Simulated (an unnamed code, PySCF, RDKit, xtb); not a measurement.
**CHAlOS: a search for the lowest isomer**

Task: start from the formula CHAlOS, draw up candidate structures, narrow them down in stages, and characterise the one that lies lowest at 298.15 K.

Plan: many cheap relaxations first (GFN2-xTB), then density-functional screening, relaxation at r2SCAN-D4/def2-SVP, vibrations and a final energy. The numbers are computed, not measured.

4 further runs of the same task are left out: 4 set aside as unsound or not needed.

**1. Possible bonding patterns**

A program enumerates the bonding patterns with one Lewis structure each (two rings at most, one unusual centre or charged pair), with their diastereomers. O–O, O–halogen and N–halogen bonds and N–N–N chains are not drawn. That gives 49 candidates.

c005 [Al][C]1=[SH]O1 (triplet); c032 [CH][Al]1[O][S]1; c038 [O-][Al+][C]#[SH]; c047 [O]1[C@@H]2[S][Al]12; c061 [cH-]1o[s][Al+]1; c081 C#S[O][Al]; c139 O=S=[CH][Al]; c141 [Al][C@@H]1OS1 (triplet); c153 S=[C]1[O][AlH]1; c240 OC#[S][Al]; c265 [Al][O]C=S (triplet); c269 [SH][Al]1[C][O]1; c324 OC#[S][Al] (triplet); c331 [C]1O[S][AlH]1 (triplet); c374 O[C-]1[Al+][S]1; c437 [Al][S@@]1=CO1; c451 O=C=[SH][Al] (triplet); c473 O=[CH][Al+][S-]; c492 [Al][S@@]1=CO1 (triplet); c511 O=[C-][Al+][SH]; c535 [C]1O[S][AlH]1; c538 [O]1[C]2=[S+][Al@H-]12; c552 [cH-]1[Al+][o]s1; c563 [CH]1=[S@@]2[O][Al]12; c578 [Al][C]1=[SH]O1; c592 O[C]([Al])=S; c595 [O]1[C]2=[SH][Al]12; c604 O=C=[SH][Al]; c605 O[C]([Al])=S (triplet); c637 [Al][O]C=S; c655 [CH][Al]1[O][S]1 (triplet); c674 [Al][C@@H]1OS1; c676 [O-][Al+][CH]=S; c696 O=[C]([Al])S (triplet); c702 O=C[S][Al]; c704 OS#[C][Al]; c717 [Al][O]C#[SH] (triplet); c756 [SH][Al]1[C][O]1 (triplet); c806 [AlH+][c-]1os1; c819 OS#[C][Al] (triplet); and 9 more.

Candidates are built by distance geometry, with a force field where one applies, in up to four conformers (letters a to d). 10 starts with atoms placed at random are added, to find patterns that the rules miss.

**2. Cheap relaxation of all starts**

All 61 starts are relaxed the same way. One of them, c535a (enumerated, embedded by distance geometry and UFF), in full:

start.xyz

```xyz
5
c535a
C      1.324572     0.408445    -2.629277
Al     1.426048    -1.130220    -1.469126
O     -0.081986     0.666252    -2.602576
S     -0.650813    -0.462753    -1.460224
H      2.122185    -2.549823    -1.800849
```

Started as:

```sh
$ xtb start.xyz --gfn 2 --opt
```

The program printed (excerpt; [...] marks lines left out):

```text
* xtb version 6.7.1
[...]
          :  # basis functions                  29          :
[...]
          :  # electrons                        20          :
[...]
          :  Hamiltonian                  GFN2-xTB          :
[...]
          :  net charge                          0          :
          :  unpaired electrons                  0          :
[...]
   *** convergence criteria satisfied after 16 iterations ***
[...]
   *** GEOMETRY OPTIMIZATION CONVERGED AFTER 41 ITERATIONS ***
[...]
   *** convergence criteria satisfied after 3 iterations ***
[...]
         ::                     SUMMARY                     ::
         :::::::::::::::::::::::::::::::::::::::::::::::::::::
         :: total energy             -11.001466509619 Eh    ::
         :: gradient norm              0.000739032100 Eh/a0 ::
         :: HOMO-LUMO gap              1.670199581569 eV    ::
         ::.................................................::
         :: SCC energy               -11.099064232050 Eh    ::
         :: -> isotropic ES            0.035163645895 Eh    ::
         :: -> anisotropic ES          0.004513335791 Eh    ::
         :: -> anisotropic XC         -0.006015874883 Eh    ::
         :: -> dispersion             -0.002816564078 Eh    ::
         :: repulsion energy           0.097597722431 Eh    ::
         :: add. restraining           0.000000000000 Eh    ::
         :: total charge              -0.000000000000 e     ::
         :::::::::::::::::::::::::::::::::::::::::::::::::::::
[...]
        10        2.0000           -0.3841029             -10.4520 (HOMO)
        11                         -0.3227242              -8.7818 (LUMO)
[...]
     #   Z          covCN         q      C6AA      α(0)
     1   6          1.869     0.126    28.034     8.552
     2  13          2.558     0.324    95.644    20.027
     3   8          0.856    -0.088    16.344     5.420
     4  16          1.026    -0.309   152.480    20.885
     5   1          0.884    -0.052     4.162     3.193
[...]
     #   Z sym  total        # sym  WBO       # sym  WBO       # sym  WBO
 ---------------------------------------------------------------------------
     1   6      3.465 --     3      2.334     2      0.709     4      0.398
     2  13      3.383 --     4      1.736     5      0.898     1      0.709
     3   8      2.564 --     1      2.334     4      0.189
     4  16      2.397 --     2      1.736     1      0.398     3      0.189
     5   1      0.997 --     2      0.898
 ---------------------------------------------------------------------------
[...]
molecular dipole:
                 x           y           z       tot (Debye)
 q only:        1.047      -0.330      -0.261
   full:        1.418      -0.418      -0.370       3.873
molecular quadrupole (traceless):
[...]
          | TOTAL ENERGY              -11.001466509619 Eh   |
          | GRADIENT NORM               0.000739032100 Eh/α |
          | HOMO-LUMO GAP               1.670199581569 eV   |
           -------------------------------------------------
[...]
```

**3. The minima found**

61 of the 61 relaxations converged; 19 ended on a minimum already found. 42 distinct structures remain, the lowest 22 here:

```
label             start        SMILES after     spin  energy (kcal/mol)           note
c047a             drawn          [Al][O]C=S  singlet                0.0  bonds changed
 c192            random  [C]1[O][AlH][S]1 ‡  singlet               11.9               
c535a             drawn    [O][C][AlH][S] ‡  singlet               15.1  bonds changed
 c119  random and drawn     [OH][Al+][C-]=S  singlet               17.4               
c473a             drawn  [S][Al]1[CH][O]1 ‡  singlet               22.3  bonds changed
c676a             drawn    [O][Al][CH][S] ‡  singlet               23.8               
c153a             drawn     S=[C]1[O][AlH]1  singlet               29.4               
 c311            random    [O][AlH][C][S] ‡  singlet               31.7               
c265b             drawn  [CH]1[O][Al][S]1 ‡  triplet               33.1  bonds changed
c939a  drawn and random    [Al][O][C][SH] ‡  singlet               38.4               
c819a             drawn     [OH][Al+][C-]=S  triplet               40.0  bonds changed
 c683  random and drawn     O=[C-][Al+][SH]  singlet               42.1               
c836a             drawn     O=[C-][Al+][SH]  singlet               42.7  bonds changed
c265a             drawn          [Al][O]C=S  triplet               45.2               
c595a             drawn     S[C-]1[O][Al+]1  singlet               45.3  bonds changed
c269a             drawn  [SH][Al]1[C][O]1 ‡  singlet               45.3               
 c765            random     O=[C-][Al+][SH]  singlet               45.5               
c139a  drawn and random  [CH]1[Al][O][S]1 ‡  singlet               49.4  bonds changed
c081a             drawn          C#S[O][Al]  singlet               50.0               
c921a             drawn    [CH][S][Al][O] ‡  singlet               52.7               
c592a             drawn     O[C-]1[Al+][S]1  singlet               54.4  bonds changed
c451a             drawn     O=[C]1[AlH][S]1  triplet               58.0  bonds changed
```

‡ marks the bonded skeleton alone, with all bonds drawn single: no Lewis structure was assigned that passes a check against the bond lengths.

GFN2-xTB has no spin polarisation, so it can't rank spin states and is rough for open shells.

**4. Single points on the low minima**

A choice of the minima (the low ones first, few conformers of a pattern, up to a cap) and the lowest that fell apart get a single point at r2SCAN-D4/def2-SVP on the tight-binding geometry, and one at HF/STO-3G for comparison. The lowest singlets are also tried as triplets at the same geometry (label ending in t). The first, c047a:

input.yaml

```yaml
crystal:
  periodic: [false, false, false]
  atoms:
    - {symbol: C, position_ang: [1.245075, -0.238805, -1.776549]}
    - {symbol: Al, position_ang: [-0.980833, -2.043326, -2.620325]}
    - {symbol: O, position_ang: [0.227967, -1.008505, -2.089217]}
    - {symbol: S, position_ang: [2.624400, -0.169945, -2.613774]}
    - {symbol: H, position_ang: [1.104455, 0.375413, -0.886394]}
basis:
  gaussian: {orbitals: def2-SVP}
magnetization: {spin_polarized: false, initial_magnetization: 0}
hamiltonian: {xc: {name: r2SCAN}, dispersion: d4}
scf: {lower_state_search: "off"}
```

Started as:

```sh
$ dft run input.yaml --threads 1 --pin off --max-ram 2610MiB --events-out events.jsonl --progress --plain --runs-dir runs
```

The program printed (excerpt; [...] marks lines left out):

```text
Warning: RAYON_NUM_THREADS=1 ignored (pool sized by the plan → 1); use --threads N
Functional definition: r2SCAN
  name "r2SCAN"
[...]
757 factors; their error is unknown
[...]
mean field -20521.85192503 eV, -754.1641480342 hartree, gradient 9.4e-6 eV, S^2 0.000000; 0 other end points of the search recorded, 0 dependent functions left out
reference -20521.85193443 eV, -754.1641483795 hartree; 22, 22 occupied and 47, 47 virtual orbitals, 757 factors
Total energy: -20521.88384900 eV, -754.1653212183 hartree
Checks for a lower state left out: stability, starts, cluster_reference, orbital_swaps, neighbouring_geometries, increment
```

Run time: 2 s. Hardware: 1 thread of Arm Neoverse V1, shared host.

Relative energies in kcal/mol, each column from its lowest structure that stays in one piece:

```
 label              SMILES     spin  GFN2-xTB  HF/STO-3G  r2SCAN-D4/def2-SVP
 c047a          [Al][O]C=S  singlet       0.0        0.0                 0.0
 c535a    [O][C][AlH][S] ‡  singlet      15.1       26.8                 1.9
 c473a  [S][Al]1[CH][O]1 ‡  singlet      22.3       38.6                16.4
 c604a   [Al][SH].[C][O] ‡  singlet      72.0       12.9                21.4
 c265b  [CH]1[O][Al][S]1 ‡  triplet      33.1        2.0                23.3
  c192  [C]1[O][AlH][S]1 ‡  singlet      11.9        2.5                28.1
 c153a     S=[C]1[O][AlH]1  singlet      29.4       52.9                35.7
 c676a    [O][Al][CH][S] ‡  singlet      23.8       67.1                43.5
 c939a    [Al][O][C][SH] ‡  singlet      38.4       31.1                44.8
 c451a     O=[C]1[AlH][S]1  triplet      58.0       47.5                47.2
 c819a     [OH][Al+][C-]=S  triplet      40.0       93.6                49.1
 c331a    [O][C][AlH][S] ‡  triplet      60.3       18.5                50.9
 c265a          [Al][O]C=S  triplet      45.2       23.0                53.8
 c851a  [CH]1[Al][O][S]1 ‡  triplet      62.0       37.3                55.6
  c119     [OH][Al+][C-]=S  singlet      17.4       92.1                57.9
c473at  [S][Al]1[CH][O]1 ‡  triplet         –          –                58.0
  c311    [O][AlH][C][S] ‡  singlet      31.7       95.1                59.0
```

‡ marks the bonded skeleton alone, with all bonds drawn single: no Lewis structure was assigned that passes a check against the bond lengths.

**5. Third filter: density-functional geometries**

3 candidates are relaxed at r2SCAN-D4/def2-SVP (chosen among the lowest in one piece). The first, c047a:

input.yaml

```yaml
crystal:
  periodic: [false, false, false]
  atoms:
    - symbol: C
      position_ang: [1.245075, -0.238805, -1.776549]
    - symbol: Al
      position_ang: [-0.980833, -2.043326, -2.620325]
    - symbol: O
      position_ang: [0.227967, -1.008505, -2.089217]
    - symbol: S
      position_ang: [2.624400, -0.169945, -2.613774]
    - symbol: H
      position_ang: [1.104455, 0.375413, -0.886394]
basis:
  gaussian: {orbitals: def2-SVP}
hamiltonian: {xc: {name: r2SCAN}, dispersion: d4}
scf: {lower_state_search: "off"}
relax: {f_tol: 0.003}
```

Started as:

```sh
$ dft run input.yaml --threads 1 --pin off --max-ram 2610MiB --events-out events.jsonl --progress --plain --runs-dir runs
```

The program printed (excerpt; [...] marks lines left out):

```text
Warning: RAYON_NUM_THREADS=1 ignored (pool sized by the plan → 1); use --threads N
[...]
[... 2 set-up lines as earlier in the session ...]
[...]
757 factors; their error is unknown
[...]
mean field -20521.85192500 eV, -754.1641480330 hartree, gradient 2.8e-6 eV, S^2 0.000000; 0 other end points of the search recorded, 0 dependent functions left out
[...]
reference -20521.85193440 eV, -754.1641483783 hartree; 22, 22 occupied and 47, 47 virtual orbitals, 757 factors
relax step   1: F+E_penalty+E_count = -20521.88383957 eV  Δ(F+E_penalty+E_count) = +0.000e0 eV  max|allowed force component| = 1.193e0 eV/Å  Δτ_max = 0.0000 Å  (16 SCF iters, accepted)
[...]
relax step   6: F+E_penalty+E_count = -20521.97259566 eV  Δ(F+E_penalty+E_count) = -1.011e-2 eV  max|allowed force component| = 1.953e-1 eV/Å  Δτ_max = 0.0325 Å  (20 SCF iters, accepted)
[...]
relax step  20: F+E_penalty+E_count = -20522.22546841 eV  Δ(F+E_penalty+E_count) = -3.084e-4 eV  max|allowed force component| = 1.376e-2 eV/Å  Δτ_max = 0.0057 Å  (22 SCF iters, accepted)
[...]
relax step  21: F+E_penalty+E_count = -20522.22547684 eV  Δ(F+E_penalty+E_count) = -8.431e-6 eV  max|allowed force component| = 1.122e-3 eV/Å  Δτ_max = 0.0009 Å  (14 SCF iters, accepted)
Total energy: -20522.22548653 eV, -754.1778761660 hartree
Atom 0 at     1.051477    -0.234149    -1.633705 Å, force     0.000331     0.000882     0.001056 eV/Å
Atom 1 at    -0.176676    -1.963608    -3.072422 Å, force    -0.000307    -0.001093    -0.001122 eV/Å
Atom 2 at    -0.102895    -0.753728    -1.512347 Å, force    -0.000868     0.000070     0.000505 eV/Å
Atom 3 at     2.090666    -0.641880    -2.898600 Å, force     0.000466    -0.000317    -0.000852 eV/Å
Atom 4 at     1.358491     0.508198    -0.869185 Å, force     0.000379     0.000458     0.000414 eV/Å
Dipole moment:    -0.003653     0.138354     0.186355 e Å
Checks for a lower state left out: stability, starts, cluster_reference, orbital_swaps, neighbouring_geometries, increment
```

It took 61 s on 1 thread of Arm Neoverse V1, shared host.

Energy change by step (eV): 0.0000, -0.0481, 0.3083, -0.0576, -0.0786, -0.0888, -0.0913, -0.1050, -0.0785, -0.1307, -0.1609, -0.2221, -0.3021, -0.1098, -0.3285, -0.3143, -0.3397, -0.3399, -0.3413, -0.3416, -0.3416.

After the run. Bond lengths: C1–O3 1.272 Å, Al2–O3 1.976 Å, C1–S4 1.687 Å, Al2–S4 2.630 Å, C1–H5 1.109 Å. Angles: C1–O3–Al2 102.0°, O3–C1–S4 122.1°, O3–Al2–S4 66.9°, C1–S4–Al2 68.9°, O3–C1–H5 117.3°, S4–C1–H5 120.5°.

**6. The relaxed candidates**

```
label     spin  r2SCAN-D4/def2-SVP (kcal/mol)  r2SCAN-D4/def2-SVP, relaxed (kcal/mol)  time                              note
c047a  singlet                            0.0                                     0.0  61 s  rearranged to [CH]1[O][Al][S]1 ‡
c535a  singlet                            1.9                                     7.7  28 s                                  
c473a  singlet                           16.4                                    22.0  29 s
```

‡ marks the bonded skeleton alone, with all bonds drawn single: no Lewis structure was assigned that passes a check against the bond lengths.

c047a: Bond lengths: C1–O3 1.272 Å, Al2–O3 1.976 Å, C1–S4 1.687 Å, Al2–S4 2.630 Å, C1–H5 1.109 Å. Angles: C1–O3–Al2 102.0°, O3–C1–S4 122.1°, O3–Al2–S4 66.9°, C1–S4–Al2 68.9°, O3–C1–H5 117.3°, S4–C1–H5 120.5°.

c535a: Bond lengths: C1–Al2 2.048 Å, C1–O3 1.141 Å, Al2–S4 2.050 Å, Al2–H5 1.572 Å. Angles: C1–Al2–S4 87.7°, Al2–C1–O3 165.7°, C1–Al2–H5 115.5°, S4–Al2–H5 156.7°.

c473a: Bond lengths: C1–Al2 1.920 Å, C1–O3 1.261 Å, Al2–O3 1.988 Å, Al2–S4 2.012 Å, C1–H5 1.114 Å. Angles: C1–Al2–O3 37.6°, C1–Al2–S4 177.1°, O3–Al2–S4 145.3°, Al2–C1–O3 74.1°, C1–O3–Al2 68.3°, Al2–C1–H5 167.5°, O3–C1–H5 118.4°.

**7. Are they minima? Harmonic frequencies**

The lowest few in one piece go on as finalists. Harmonic vibrations at r2SCAN-D4/def2-SVP test each finalist and give the zero-point energy and the thermal terms. The first, c047a:

input.yaml

```yaml
basis:
  gaussian: {orbitals: def2-SVP}
crystal:
  periodic: [false, false, false]
  atoms:
    - symbol: C
      position_ang: [1.051477, -0.234149, -1.633705]
    - symbol: Al
      position_ang: [-0.176676, -1.963608, -3.072422]
    - symbol: O
      position_ang: [-0.102895, -0.753728, -1.512347]
    - symbol: S
      position_ang: [2.090666, -0.641880, -2.898600]
    - symbol: H
      position_ang: [1.358491, 0.508198, -0.869185]
hamiltonian: {xc: r2scan, dispersion: d4}
scf: {lower_state_search: "off"}
phonons: {}
```

Started as:

```sh
$ dft run input.yaml --threads 1 --pin off --max-ram 2610MiB --events-out events.jsonl --progress --plain --runs-dir runs
```

The program printed (excerpt; [...] marks lines left out):

```text
Warning: RAYON_NUM_THREADS=1 ignored (pool sized by the plan → 1); use --threads N
[... 2 set-up lines as earlier in the session ...]
[...]
757 factors; their error is unknown
[...]
mean field -20522.19655731 eV, -754.1768130368 hartree, gradient 3.1e-6 eV, S^2 0.000000; 0 other end points of the search recorded, 0 dependent functions left out
[...]
reference -20522.19656699 eV, -754.1768133925 hartree; 22, 22 occupied and 47, 47 virtual orbitals, 757 factors
[...]
757 factors; their error is unknown
mean field -20522.19637784 eV, -754.1768064414 hartree, gradient 2.6e-6 eV, S^2 0.000000; 0 other end points of the search recorded, 0 dependent functions left out
[...]
reference -20522.19638752 eV, -754.1768067971 hartree; 22, 22 occupied and 47, 47 virtual orbitals, 757 factors
[...]
757 factors; their error is unknown
[...]
mean field -20522.19650341 eV, -754.1768110560 hartree, gradient 1.2e-6 eV, S^2 0.000000; 0 other end points of the search recorded, 0 dependent functions left out
[...]
reference -20522.19651309 eV, -754.1768114117 hartree; 22, 22 occupied and 47, 47 virtual orbitals, 757 factors
Total energy: -20522.22548631 eV, -754.1778761578 hartree
Atom 0 at     1.051477    -0.234149    -1.633705 Å, force     0.000355     0.000916     0.001108 eV/Å
Atom 1 at    -0.176676    -1.963608    -3.072422 Å, force    -0.000272    -0.001076    -0.001124 eV/Å
Atom 2 at    -0.102895    -0.753728    -1.512347 Å, force    -0.000909     0.000055     0.000506 eV/Å
Atom 3 at     2.090666    -0.641880    -2.898600 Å, force     0.000454    -0.000349    -0.000893 eV/Å
Atom 4 at     1.358491     0.508198    -0.869185 Å, force     0.000372     0.000454     0.000403 eV/Å
Dipole moment:    -0.003651     0.138354     0.186354 e Å
Vibrations: 37.00 172.95 399.84 584.62 920.61 945.87 1341.46 1487.91 3044.15 cm⁻¹, zero-point energy 0.553863 eV
Checks for a lower state left out: stability, starts, cluster_reference, orbital_swaps, neighbouring_geometries, increment
```

Run time: 64 s. Hardware: 1 thread of Arm Neoverse V1, shared host.

**8. Thermal terms of the finalists**

At 298.15 K and 1 atm, ideal gas, rigid rotor and harmonic oscillator:

| label | SMILES | spin | point group | lowest mode (cm⁻¹) | zero-point (kcal/mol) | G − E (kcal/mol) |
| --- | --- | --- | --- | --- | --- | --- |
| c047a | [CH]1[O][Al][S]1 ‡ | singlet | Cs | 37 | 12.8 | -5.7 |
| c535a | [O][C][AlH][S] ‡ | singlet | Cs | 120 | 9.9 | -8.3 |
| c473a | [S][Al]1[CH][O]1 ‡ | singlet | Cs | 147 | 12.2 | -5.7 |

‡ marks the bonded skeleton alone, with all bonds drawn single: no Lewis structure was assigned that passes a check against the bond lengths.

**9. Energies at the top level**

Each finalist gets a single point at CCSD(T)/def2-TZVPP.

c047a, CCSD(T)/def2-TZVPP:

input.yaml

```yaml
crystal:
  periodic: [false, false, false]
  atoms:
    - {symbol: C, position_ang: [1.051477, -0.234149, -1.633705]}
    - {symbol: Al, position_ang: [-0.176676, -1.963608, -3.072422]}
    - {symbol: O, position_ang: [-0.102895, -0.753728, -1.512347]}
    - {symbol: S, position_ang: [2.090666, -0.641880, -2.898600]}
    - {symbol: H, position_ang: [1.358491, 0.508198, -0.869185]}
basis:
  gaussian: {orbitals: def2-TZVPP}
correlation: {method: ccsd_t, frozen_orbitals: {H: 0, O: 1, Al: 5, S: 5, C: 1}}
```

Started as:

```sh
$ dft run input.yaml --threads 1 --pin off --max-ram 2610MiB --events-out events.jsonl --progress --plain --runs-dir runs
```

The program printed (excerpt; [...] marks lines left out):

```text
Warning: RAYON_NUM_THREADS=1 ignored (pool sized by the plan → 1); use --threads N
Functional definition: HF
  name "HF"
[...]
979 factors; integrals over basis functions are off by at most 8.4e-4 eV
[...]
mean field -20486.21084143 eV, -752.8543623703 hartree, gradient 2.5e-6 eV, S^2 0.000000; 0 other end points of the search recorded, 0 dependent functions left out; unrestricted orbitals would lower it
12 core orbitals not correlated: weight in the atoms' cores, before any rotation towards them, 1.000 or more for the frozen orbitals, at most 0.000 for the correlated occupied ones
reference -20486.21084143 eV, -752.8543623703 hartree; 10, 10 occupied and 138, 138 virtual orbitals, 979 factors
second order -16.72631992 eV of doubles, -0.00000000 eV of singles
cycle   1  -16.67729551 eV  change    4.9e-2 eV  update   1.3e-1
[...]
cycle  12  -17.36247784 eV  change   -7.3e-6 eV  update   6.4e-6
perturbative correction -0.90260061 eV, -0.0331699607 hartree
Total energy: -20504.47591989 eV, -753.5255916230 hartree
```

Wall time 43 s (1 thread of Arm Neoverse V1, shared host); peak memory 1.1 GiB.

(Continued in part 2 of 2.)
